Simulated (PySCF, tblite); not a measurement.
**C₄H₉ClGeO: geometry, infrared bands and NMR shifts**

Aim: predict the infrared bands and NMR shifts of C₄H₉ClGeO (`[CH3][GeH2][O]C/C=C/Cl`).

Computed with tblite 0.8.0 and PySCF 2.14.0, with density-fitted response routines of our own, on a single molecule in the gas phase. Atoms count from 0, in the outputs and in this text.

### Step 1. Starting geometry

16 atoms, charge 0, multiplicity 1; geometry from: force field or distance geometry start.

Bonds of the start (Å): C0–Ge1 1.95, Ge1–O2 1.80, O2–C3 1.37, C3–C4 1.50, C4–C5 1.34, C5–Cl6 1.78, C0–H7 1.11, C0–H8 1.13, C0–H9 1.10, Ge1–H10 1.54, Ge1–H11 1.57, C3–H12 1.12, C3–H13 1.12, C4–H14 1.10, C5–H15 1.08.

### Step 2. Relaxing the molecule with GFN2-xTB

What the job is given:

```
{"job": {"kind": "relax", "xc": "GFN2-xTB", "basis": "xTB"}, "charge": 0, "multiplicity": 1}
C     -3.010200     0.744200     0.384300
Ge    -1.666400    -0.515800    -0.263300
O     -0.032000     0.245200    -0.246800
C      0.880500    -0.392800     0.544800
C      2.150500     0.387700     0.425700
C      3.272400    -0.158100    -0.053300
Cl     4.710700     0.881300    -0.166200
H     -3.421300     0.470900     1.375000
H     -2.465400     1.720500     0.529100
H     -3.794400     0.862000    -0.382100
H     -1.985100    -0.854700    -1.736200
H     -1.657400    -1.813100     0.616800
H      1.010700    -1.452100     0.217300
H      0.596800    -0.360100     1.623100
H      2.093000     1.443800     0.728700
H      3.310000    -1.200000    -0.340700
```

On the command line:

```sh
$ OMP_NUM_THREADS=1 python probes_run.py task.json out
```

The driver reads the jobs from task.json and runs them one after another.

Log:

```text
step      E/eV     max force
  0    -643.69930    1.750
  1    -643.84910    0.916
  2    -643.92102    0.680
  3    -643.95904    0.496
  4    -643.98947    0.412
  5    -644.00340    0.306
  6    -644.01713    0.355
  7    -644.02492    0.253
  8    -644.03044    0.178
  9    -644.03477    0.165
 10    -644.03825    0.132
 11    -644.04086    0.133
 12    -644.04313    0.120
 13    -644.04509    0.100
 14    -644.04661    0.086
 15    -644.04775    0.081
 16    -644.04881    0.084
 17    -644.05011    0.115
 18    -644.05176    0.136
 19    -644.05355    0.115
 20    -644.05533    0.086
 21    -644.05719    0.109
 22    -644.05952    0.150
 23    -644.06245    0.146
 24    -644.06518    0.121
 25    -644.06690    0.094
 26    -644.06813    0.091
 27    -644.06915    0.083
 28    -644.07025    0.090
 29    -644.07190    0.109
 30    -644.07433    0.144
 31    -644.07773    0.157
 32    -644.08200    0.156
 33    -644.08668    0.172
 34    -644.09170    0.197
 35    -644.09776    0.217
 36    -644.09271    0.533
 37    -644.10761    0.241
 38    -644.11128    0.185
 39    -644.11910    0.209
 40    -644.12124    0.177
 41    -644.12657    0.120
 42    -644.12849    0.114
 43    -644.13086    0.105
 44    -644.13286    0.120
 45    -644.13450    0.133
 46    -644.13653    0.117
 47    -644.13865    0.118
 48    -644.14067    0.103
 49    -644.14254    0.115
 50    -644.14457    0.115
 51    -644.14624    0.104
 52    -644.14750    0.081
 53    -644.14831    0.063
 54    -644.14894    0.071
 55    -644.14947    0.070
 56    -644.14989    0.072
 57    -644.15023    0.043
 58    -644.15055    0.044
 59    -644.15077    0.044
 60    -644.15104    0.032
 61    -644.15124    0.029
 62    -644.15139    0.033
 63    -644.15150    0.031
 64    -644.15162    0.026
 65    -644.15175    0.032
 66    -644.15193    0.051
 67    -644.15215    0.061
 68    -644.15241    0.054
 69    -644.15270    0.058
 70    -644.15310    0.064
 71    -644.15381    0.095
 72    -644.15518    0.137
 73    -644.15742    0.175
 74    -644.16015    0.182
 75    -644.16333    0.174
 76    -644.16416    0.205
 77    -644.16789    0.199
 78    -644.17001    0.133
 79    -644.17377    0.105
 80    -644.17655    0.087
 81    -644.17824    0.107
 82    -644.18058    0.118
 83    -644.18301    0.128
 84    -644.18516    0.193
 85    -644.18720    0.165
 86    -644.18878    0.106
 87    -644.18995    0.097
 88    -644.19120    0.077
 89    -644.19274    0.069
 90    -644.19395    0.141
 91    -644.19491    0.088
 92    -644.19577    0.075
 93    -644.19669    0.064
 94    -644.19777    0.062
 95    -644.19889    0.057
 96    -644.19995    0.064
 97    -644.20086    0.068
 98    -644.20125    0.139
 99    -644.20165    0.067
100    -644.20201    0.038
101    -644.20225    0.030
102    -644.20240    0.024
103    -644.20250    0.023
104    -644.20264    0.033
105    -644.20284    0.047
106    -644.20314    0.053
107    -644.20350    0.054
108    -644.20388    0.061
109    -644.20433    0.051
110    -644.20495    0.062
111    -644.20585    0.077
112    -644.20693    0.087
113    -644.20801    0.136
114    -644.20891    0.087
115    -644.20973    0.059
116    -644.21037    0.073
117    -644.21108    0.082
118    -644.21173    0.079
119    -644.21260    0.080
120    -644.21349    0.082
121    -644.21436    0.068
122    -644.21474    0.154
123    -644.21573    0.111
124    -644.21666    0.092
125    -644.21757    0.068
126    -644.21852    0.099
127    -644.21907    0.076
128    -644.21964    0.050
129    -644.22041    0.059
130    -644.22084    0.081
131    -644.22143    0.049
132    -644.22193    0.066
133    -644.22214    0.054
134    -644.22244    0.041
135    -644.22263    0.037
136    -644.22279    0.025
137    -644.22291    0.025
138    -644.22303    0.029
139    -644.22317    0.029
140    -644.22332    0.028
141    -644.22345    0.033
142    -644.22355    0.028
143    -644.22365    0.026
144    -644.22379    0.037
145    -644.22400    0.043
146    -644.22421    0.035
147    -644.22436    0.030
148    -644.22446    0.029
149    -644.22455    0.028
150    -644.22467    0.031
151    -644.22484    0.036
152    -644.22505    0.034
153    -644.22527    0.059
154    -644.22549    0.053
155    -644.22571    0.047
156    -644.22604    0.038
157    -644.22644    0.040
158    -644.22674    0.039
159    -644.22704    0.059
160    -644.22695    0.101
161    -644.22751    0.037
162    -644.22776    0.037
163    -644.22739    0.185
164    -644.22846    0.056
165    -644.22881    0.044
166    -644.21695    0.539
167    -644.22917    0.049
168    -644.22946    0.044
169    -644.21966    0.469
170    -644.23005    0.045
171    -644.23047    0.038
172    -644.22065    0.439
173    -644.23104    0.030
174    -644.23143    0.021
175    -644.22928    0.232
176    -644.23212    0.024
177    -644.23247    0.033
178    -644.23271    0.112
179    -644.23317    0.048
180    -644.23343    0.038
181    -644.23444    0.043
182    -644.23459    0.050
183    -644.23469    0.015
184    -644.23474    0.018
185    -644.23481    0.017
186    -644.23489    0.018
187    -644.23493    0.018
188    -644.23500    0.018
189    -644.23505    0.017
190    -644.23510    0.019
191    -644.23515    0.019
192    -644.23521    0.020
193    -644.23527    0.017
194    -644.23534    0.023
195    -644.23540    0.014
196    -644.23544    0.013
197    -644.23546    0.013
198    -644.23548    0.012
199    -644.23549    0.007
```

The steps of the relaxation: (not every step is listed)

| step | energy from step 0 (eV) | largest force (eV/Å) |
| --- | --- | --- |
| 0 | 0.0000 | 1.7504 |
| 1 | -0.1498 | 0.9162 |
| 2 | -0.2217 | 0.6804 |
| 3 | -0.2597 | 0.4959 |
| 4 | -0.2902 | 0.4122 |
| 5 | -0.3041 | 0.3062 |
| 6 | -0.3178 | 0.3551 |
| 7 | -0.3256 | 0.2528 |
| 8 | -0.3311 | 0.1784 |
| 26 | -0.3688 | 0.0907 |
| 44 | -0.4336 | 0.1200 |
| 62 | -0.4521 | 0.0335 |
| 80 | -0.4773 | 0.0866 |
| 98 | -0.5019 | 0.1391 |
| 116 | -0.5111 | 0.0731 |
| 134 | -0.5231 | 0.0408 |
| 152 | -0.5258 | 0.0343 |
| 170 | -0.5308 | 0.0453 |
| 188 | -0.5357 | 0.0177 |
| 194 | -0.5360 | 0.0231 |
| 195 | -0.5361 | 0.0141 |
| 196 | -0.5361 | 0.0135 |
| 197 | -0.5362 | 0.0135 |
| 198 | -0.5362 | 0.0117 |
| 199 | -0.5362 | 0.0073 |

Close pairs (by a distance rule), those that changed most:

| bond | before (Å) | after (Å) | change (Å) |
| --- | --- | --- | --- |
| C5–Cl6 | 1.778 | 1.719 | -0.060 |
| Ge1–H11 | 1.568 | 1.516 | -0.052 |
| O2–C3 | 1.366 | 1.408 | +0.042 |
| C0–H8 | 1.127 | 1.087 | -0.041 |
| Ge1–H10 | 1.545 | 1.513 | -0.032 |
| Ge1–O2 | 1.803 | 1.771 | -0.032 |
| C0–H7 | 1.107 | 1.087 | -0.020 |
| C4–H14 | 1.100 | 1.080 | -0.020 |

The next job starts from the end point, and lists it.

### Step 3. Infrared spectrum with GFN2-xTB

What the job is given:

```
{"job": {"kind": "ir", "xc": "GFN2-xTB", "basis": "xTB"}, "charge": 0, "multiplicity": 1}
C     -2.969241     0.657401     0.173224
Ge    -1.246881    -0.119784    -0.341959
O     -0.337094    -0.021531     1.174688
C      0.979506    -0.479466     1.371703
C      1.956798     0.252937     0.503649
C      2.656936    -0.344079    -0.444114
Cl     3.744201     0.496848    -1.475649
H     -3.482454     0.009808     0.878992
H     -2.802831     1.618615     0.652336
H     -3.610597     0.805157    -0.690906
H     -0.502148     0.642709    -1.415271
H     -1.282733    -1.575727    -0.762305
H      1.049781    -1.557354     1.182705
H      1.210051    -0.291206     2.427293
H      2.012714     1.320864     0.656446
H      2.616392    -1.406249    -0.634761
```

Log:

```text
mode    cm-1     km/mol
  1      24.9      0.09
  2      31.4      0.17
  3      67.8      2.60
  4      82.4      0.08
  5     116.3      1.03
  6     165.8      4.95
  7     199.0      2.60
  8     257.9      0.87
  9     371.8      5.93
 10     417.8     43.78
 11     475.1     92.21
 12     486.0     26.24
 13     594.9     29.65
 14     601.0     44.55
 15     679.2    204.02
 16     726.8     12.46
 17     786.8     54.15
 18     796.8    119.88
 19     803.7    105.40
 20     841.0    176.33
 21     959.5      7.41
 22     984.1     33.39
 23    1048.4    128.55
 24    1094.0     35.66
 25    1176.7     12.20
 26    1229.4     27.94
 27    1246.1     10.25
 28    1317.5     13.54
 29    1322.1      5.19
 30    1444.1      1.03
 31    1446.3      1.01
 32    1465.1      1.17
 33    1675.6     37.78
 34    1867.0    237.09
 35    1916.5    567.07
 36    2890.8     45.04
 37    2909.9     42.58
 38    3019.1      8.04
 39    3019.7     14.98
 40    3026.5     24.06
 41    3065.1      3.72
 42    3085.5     16.32
```

Which atoms move in the most intense modes:

| cm⁻¹ | km/mol | atoms |
| --- | --- | --- |
| 475 | 92.2 | O2 50 %, Ge1 15 % |
| 679 | 204.0 | H10 42 %, H11 31 % |
| 797 | 119.9 | H9 30 %, H8 24 %, C0 14 % |
| 804 | 105.4 | H7 41 %, H8 20 %, C0 17 % |
| 841 | 176.3 | H10 49 %, H11 47 % |
| 1048 | 128.6 | C3 43 %, O2 37 % |
| 1867 | 237.1 | H11 72 %, H10 27 % |
| 1916 | 567.1 | H10 71 %, H11 27 % |

### Step 4. Shielding tensors: PBE0/pcSseg-1

Settings changed since step 3:

```diff
@@ -1,2 +1,2 @@
-{"job": {"kind": "ir", "xc": "GFN2-xTB", "basis": "xTB"}, "charge": 0, "multiplicity": 1}
+{"job": {"kind": "nmr", "xc": "PBE0", "basis": "pcSseg-1"}, "charge": 0, "multiplicity": 1}
 C     -2.969241     0.657401     0.173224
```

Level: GIAO PBE0/pcSseg-1 NMR shielding, non-relativistic, gas phase.

Log:

```text
coarse grid: 61880 points
cycle   1  E = -2769.1508008186  dE =  7.883e-02  |g| = 1.129e+00  |ddm| = 3.655e+00
cycle   2  E = -2768.8660074869  dE =  2.848e-01  |g| = 1.627e+00  |ddm| = 1.868e+00
cycle   3  E = -2769.2817991109  dE = -4.158e-01  |g| = 3.145e-01  |ddm| = 1.506e+00
cycle   4  E = -2769.2998801957  dE = -1.808e-02  |g| = 7.804e-02  |ddm| = 2.830e-01
cycle   5  E = -2769.3006583191  dE = -7.781e-04  |g| = 1.886e-02  |ddm| = 6.373e-02
cycle   6  E = -2769.3007275169  dE = -6.920e-05  |g| = 8.320e-03  |ddm| = 1.958e-02
cycle   7  E = -2769.3007425305  dE = -1.501e-05  |g| = 1.924e-03  |ddm| = 7.328e-03
cycle   8  E = -2769.3007434097  dE = -8.792e-07  |g| = 3.940e-04  |ddm| = 2.082e-03
final grid: 129176 points
cycle   9  E = -2769.3007664162  dE = -2.882e-08  |g| = 4.865e-04  |ddm| = 1.673e-03
cycle  10  E = -2769.3007663307  dE =  8.550e-08  |g| = 7.538e-04  |ddm| = 1.040e-03
cycle  11  E = -2769.3007664738  dE = -1.431e-07  |g| = 9.613e-05  |ddm| = 6.577e-04
cycle  12  E = -2769.3007664758  dE = -2.093e-09  |g| = 8.364e-06  |ddm| = 7.082e-05
cycle  13  E = -2769.3007664759  dE = -1.273e-11  |g| = 5.864e-06  |ddm| = 1.259e-05
converged SCF energy = -2769.3007664759

GIAO shielding tensors (ppm)
atom      isotropic    diamagn.    paramagn.     s11        s22        s33       span
  0 C      189.920     251.573     -61.654    178.612    193.637    197.510     18.899
  1 Ge    1353.198    2758.718   -1405.519   1221.495   1329.865   1508.235    286.740
  2 O      306.573     404.946     -98.373    255.289    304.034    360.395    105.106
  3 C      115.954     241.935    -125.980     89.955    103.080    154.827     64.872
  4 C       43.971     257.600    -213.629    -66.384     58.036    140.263    206.647
  5 C       52.593     253.133    -200.540    -46.315     81.810    122.284    168.599
  6 Cl     747.485    1144.998    -397.513    549.505    709.447    983.504    433.998
  7 H       30.921      29.257       1.664     25.846     28.164     38.754     12.909
  8 H       31.024      30.651       0.373     25.692     28.874     38.504     12.812
  9 H       31.561      28.606       2.955     26.448     27.858     40.376     13.927
 10 H       26.543      31.285      -4.742     19.204     23.767     36.657     17.452
 11 H       26.783      30.811      -4.028     20.477     22.282     37.590     17.113
 12 H       27.671      31.105      -3.434     23.055     27.043     32.913      9.858
 13 H       26.872      28.498      -1.626     21.881     26.317     32.418     10.537
 14 H       25.369      31.856      -6.487     21.270     25.779     29.058      7.788
 15 H       25.472      30.488      -5.016     21.806     25.635     28.976      7.171
```

Wall time 34 s (1 thread of Arm Neoverse V2, shared host); peak memory 0.99 GiB.

Shifts follow as δ = σ(reference) − σ, with reference shieldings (ppm) from runs at the same level and on the same kind of geometry: 1H TMS 31.72, 13C TMS 186.9, 17O H2O 336.1, 73Ge GeMe4 1331, 35Cl HCl 950. The references are single molecules in the gas phase, so shifts against H2O, NH3, PH3, H3PO4 or CFCl3 are not on the usual liquid scales and can be off by tens of ppm. Atoms listed in one row are averaged.

| atoms | environment | σ (ppm) | δ (ppm) |
| --- | --- | --- | --- |
| C4 | alkene CH | 44.0 | 143.0 |
| C5 | alkene CH | 52.6 | 134.3 |
| C3 | allylic sp3 CH2 bonded to O | 116.0 | 71.0 |
| C0 | methyl carbon bonded to Ge | 189.9 | -3.0 |
| H14 | hydrogen on an alkene CH | 25.37 | 6.35 |
| H15 | hydrogen on an alkene CH | 25.47 | 6.24 |
| H10, H11 | hydrogen on a germanium bonded to C, O | 26.66 | 5.05 |
| H12, H13 | hydrogen on an allylic sp3 CH2 bonded to O | 27.27 | 4.45 |
| H7, H8, H9 | hydrogen on a methyl carbon bonded to Ge | 31.17 | 0.55 |
| Ge1 | germanium bonded to C, O, 2 H | 1353 | -22 |
| O2 | oxygen bonded to C, Ge | 306.6 | 29.5 |
| Cl6 | chlorine bonded to C | 747 | 202 |

Charges from the same density, by scheme (e):

| atoms | Mulliken | IAO | Hirshfeld | ESP fit |
| --- | --- | --- | --- | --- |
| C0 | -0.55 | -0.68 | -0.20 | -0.79 |
| Ge1 | 0.65 | 0.86 | 0.41 | 0.74 |
| O2 | -0.73 | -0.62 | -0.25 | -0.44 |
| C3 | 0.16 | -0.04 | 0.00 | -0.03 |
| C4 | -0.18 | -0.17 | -0.06 | -0.05 |
| C5 | -0.12 | -0.17 | -0.03 | -0.33 |
| Cl6 | -0.09 | -0.03 | -0.04 | -0.05 |

Mayer bond orders: C0–Ge1 1.02, Ge1–O2 0.78, O2–C3 0.92, C3–C4 1.04, C4–C5 1.82, C5–Cl6 1.03.

### Step 5. Summary of results

| quantity | value |
| --- | --- |
| strongest single infrared mode (GFN2-xTB) | 1916 cm⁻¹, 567 km/mol |
| zero-point energy (GFN2-xTB) | 71.1 kcal/mol |
| 13C shifts against TMS (PBE0/pcSseg-1) | 143.0, 134.3, 71.0, -3.0 ppm |
| 1H shifts against TMS (PBE0/pcSseg-1, means over atoms taken as alike) | 6.35, 6.24, 5.05, 4.45, 0.55 ppm |
| 73Ge shifts against GeMe4 (PBE0/pcSseg-1) | -22 ppm |
| 17O shifts against H2O (PBE0/pcSseg-1) | 29.5 ppm |
| 35Cl shifts against HCl (PBE0/pcSseg-1) | 202 ppm |

In words: Over 199 steps the energy fell by 0.536 eV; of the close pairs, C5–Cl6 changed most, 1.778 to 1.719 Å. No mode is imaginary among the 42: a minimum at this level. The strongest single mode, at 1916 cm⁻¹, moves mainly H10. Unscaled tight-binding wavenumbers are off by several per cent, some by more. Its intensities can rank the bands wrongly. At PBE0/pcSseg-1: The widest tensor belongs to Cl6: span 434 ppm, with a paramagnetic part of -398 ppm. Spin-orbit coupling is left out, which matters for shieldings and couplings at and beside the heavy atoms.
